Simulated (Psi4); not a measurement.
**PBE0/cc-pVDZ run of CH5BN2 (SMILES NC1BN1)**

Aim: the energy change on altering one bond length of CH5BN2 at PBE0/cc-pVDZ, from 2 runs. 

The calculation is run with Psi4 1.11.

1 further run of the same task is left out (it didn't finish).

**1. The system as given**

CH5BN2 has 9 atoms, charge 0, and is taken as a singlet. SMILES: `NC1BN1`. The coordinates come from a PBE0-D4/def2-TZVP relaxation. This is one conformer, not always the lowest.

Bond lengths: N1–C2 1.431 Å, C2–B3 1.561 Å, C2–N4 1.467 Å, B3–N4 1.341 Å, N1–H5 1.010 Å, N1–H6 1.010 Å, C2–H7 1.092 Å, B3–H8 1.184 Å, N4–H9 1.004 Å. Some angles: N1–C2–B3 121.1°, N1–C2–N4 117.3°, B3–C2–N4 52.5°, C2–B3–N4 60.2°, C2–N4–B3 67.4°, N1–C2–H7 115.1°, B3–C2–H7 121.0°, N4–C2–H7 113.6°, C2–N1–H5 112.4°, C2–N1–H6 112.7°.

**2. Energy and forces at PBE0/cc-pVDZ**

Input file job.in:

```
memory 1600 MB

molecule {
  N      0.142900     1.194400    -0.640600
  C     -0.364200    -0.077200    -0.222300
  B      0.591200    -1.194100     0.303200
  N     -0.130500    -0.469900     1.171500
  H      0.784000     1.117400    -1.417000
  H     -0.589900     1.842600    -0.892400
  H     -1.366400    -0.317200    -0.582700
  H      1.414200    -2.039000     0.194700
  H     -0.392800    -0.103200     2.068300
  symmetry c1
  no_reorient
  no_com
}

set basis cc-pVDZ
set reference rks
set puream true
set e_convergence 1e-09
set d_convergence 1e-08
set scf_type pk
set dft_radial_points 99
set dft_spherical_points 590

energy_value, wavefunction = gradient("pbe0", return_wfn=True)
oeprop(wavefunction, "QUADRUPOLE", "LOWDIN_CHARGES", "WIBERG_LOWDIN_INDICES")
print_variables()
```

The run is started by

```sh
psi4 job.in job.out -n 1
```

job.out, shortened:

```text
[...]
  Running in c1 symmetry.
[...]
  Nuclear repulsion =  109.448343715886125
[...]
  Multiplicity = 1
[...]
  Nalpha       = 15
  Nbeta        = 15
[...]
    Number of basis functions: 81
[...]
   @RKS iter   1:  -174.92816430225844   -1.09509e-01   9.77754e-03 ADIIS/DIIS
[...]
   @RKS iter  12:  -175.23145755783395   -4.83169e-13   2.77701e-09 DIIS
[...]
    Orbital Energies [Eh]
    ---------------------
    Doubly Occupied:
       1A    -14.391655     2A    -14.363316     3A    -10.264891
       4A     -6.781949     5A     -0.956008     6A     -0.870883
       7A     -0.651362     8A     -0.558147     9A     -0.494441
      10A     -0.465031    11A     -0.446611    12A     -0.369663
      13A     -0.296392    14A     -0.276982    15A     -0.240793
[...]
  @RKS Final Energy:  -175.23145755783395
   => Energetics <=
    Nuclear Repulsion Energy =            109.4483437158861250
    One-Electron Energy =                -452.9309487660484592
    Two-Electron Energy =                 187.2529096912072362
    DFT Exchange-Correlation Energy =     -19.0017621988788932
    Empirical Dispersion Energy =           0.0000000000000000
    VV10 Nonlocal Energy =                  0.0000000000000000
    Total Energy =                       -175.2314575578339486
[...]
  -Total Gradient:
     Atom            X                  Y                   Z
    ------   -----------------  -----------------  -----------------
       1       -0.002433636181     0.001698997686    -0.009499987077
       2       -0.001966651872    -0.005337239996     0.003114959364
       3       -0.003391737851     0.003567338476     0.002236027853
       4        0.001645667207    -0.001218009986    -0.000582412015
       5       -0.002500905231     0.000712900033     0.005380040572
       6        0.004058014416    -0.002940559653     0.002877969713
       7        0.006275999956     0.002106520277     0.001881473886
       8       -0.003140621820     0.003405030975     0.000319182953
       9        0.001453915497    -0.001995909780    -0.005726041029
[...]
 Multipole Moments:
 ------------------------------------------------------------------------------------
     Multipole            Electronic (a.u.)      Nuclear  (a.u.)        Total (a.u.)
 ------------------------------------------------------------------------------------
 L = 1.  Multiply by 2.5417464519 to convert [e a0] to [Debye]
 Dipole X            :         -1.7080619            1.3354695           -0.3725924
 Dipole Y            :          1.8882096           -1.6281880            0.2600216
 Dipole Z            :         -6.2206888            6.1782706           -0.0424182
 Magnitude           :                                                    0.4563284
 L = 2.  Multiply by 1.3450342976 to convert [e a0^2] to [Debye ang]
 Quadrupole XX       :        -45.5735521           27.8169242          -17.7566280
 Quadrupole XY       :         14.6922668          -15.5611046           -0.8688378
[...]
```

It took 29 s on 1 thread of Intel Xeon Platinum 8375C at 2.90GHz (Ice Lake), shared host; peak memory 0.88 GiB.

**3. The distorted shape: a single-point energy at PBE0/cc-pVDZ**

Input file ch5bn2_ase.py:

```python
import numpy as np
from ase.calculators.psi4 import Psi4
from ase import Atoms

atoms = Atoms(['N', 'C', 'B', 'N', 'H', 'H', 'H', 'H', 'H'], positions=[
    [0.362742, 0.999938, -0.565059],
    [-0.144358, -0.271662, -0.146759],
    [0.811042, -1.388562, 0.378741],
    [0.089342, -0.664362, 1.247041],
    [1.003842, 0.922938, -1.341459],
    [-0.589900, 1.842600, -0.892400],
    [-1.146558, -0.511662, -0.507159],
    [1.634042, -2.233462, 0.270241],
    [-0.172958, -0.297662, 2.143841],
])
calc = Psi4(atoms=atoms, method='pbe0', basis='cc-pVDZ', memory='1600MB', num_threads=1, charge=0, multiplicity=1, label='ch5bn2')
calc.psi4.set_options({'puream': True, 'e_convergence': 1e-09, 'd_convergence': 1e-08, 'scf_type': 'pk', 'dft_radial_points': 99, 'dft_spherical_points': 590})
atoms.calc = calc

print(f'energy: {atoms.get_potential_energy():.6f} eV')
```

The run is started by

```sh
python ch5bn2_ase.py
```

ch5bn2.dat, shortened:

```text
[...]
  Running in c1 symmetry.
[...]
  Nuclear repulsion =  108.231898851489916
[...]
  Multiplicity = 1
[...]
  Nalpha       = 15
  Nbeta        = 15
[...]
    Number of basis functions: 81
[...]
   @RKS iter   1:  -174.86295968146450   -1.69772e-01   9.88734e-03 DIIS/ADIIS
[...]
   @RKS iter  12:  -175.19102407270435   -2.21689e-12   4.25288e-09 DIIS
[...]
    Orbital Energies [Eh]
    ---------------------
    Doubly Occupied:
       1A    -14.394267     2A    -14.386638     3A    -10.267546
       4A     -6.785042     5A     -0.956160     6A     -0.851876
       7A     -0.648595     8A     -0.558454     9A     -0.471647
      10A     -0.450391    11A     -0.438579    12A     -0.370809
      13A     -0.296310    14A     -0.276602    15A     -0.239069
[...]
  @RKS Final Energy:  -175.19102407270435
   => Energetics <=
    Nuclear Repulsion Energy =            108.2318988514899161
    One-Electron Energy =                -450.5432714023878589
    Two-Electron Energy =                 186.0443715835972398
    DFT Exchange-Correlation Energy =     -18.9240231054036485
    Empirical Dispersion Energy =           0.0000000000000000
    VV10 Nonlocal Energy =                  0.0000000000000000
    Total Energy =                       -175.1910240727043515
[...]
 Multipole Moments:
 ------------------------------------------------------------------------------------
     Multipole            Electronic (a.u.)      Nuclear  (a.u.)        Total (a.u.)
 ------------------------------------------------------------------------------------
 L = 1.  Multiply by 2.5417464519 to convert [e a0] to [Debye]
 Dipole X            :          0.6697243           -1.0403018           -0.3705776
 Dipole Y            :         -1.8133065            2.0028573            0.1895508
 Dipole Z            :          1.4290345           -1.4430373           -0.0140028
 Magnitude           :                                                    0.4164773
[...]
```

The script printed:

```text
energy: -4767.190584 eV
```

It took 23 s on 1 thread of Intel Xeon Platinum 8375C at 2.90GHz (Ice Lake), shared host; peak memory 0.91 GiB.

**4. What came out**

Level: PBE0/cc-pVDZ.

```
                                                         quantity          value
                                        first shape: total energy  -175.23146 Eh
                                       first shape: dipole moment         1.16 D
                                         first shape: HOMO energy       -6.55 eV
                                         first shape: LUMO energy        0.64 eV
                                       first shape: HOMO–LUMO gap        7.19 eV
                            first shape: largest force on an atom     0.512 eV/Å
                                    distorted shape: total energy  -175.19102 Eh
                                   distorted shape: dipole moment         1.06 D
                                     distorted shape: HOMO energy       -6.51 eV
                                     distorted shape: LUMO energy        0.32 eV
                                   distorted shape: HOMO–LUMO gap        6.82 eV
energy change with the N1–H6 bond stretched from 1.010 to 1.313 Å       1.100 eV
```

**Reading.** With the N1–H6 bond stretched from 1.010 to 1.313 Å the energy rises by 1.10 eV (25 kcal/mol). The first shape isn't relaxed at this level, so the change isn't measured from a minimum. The largest force (first shape) is 0.51 eV/Å: the shape isn't a stationary point for this species at this level.
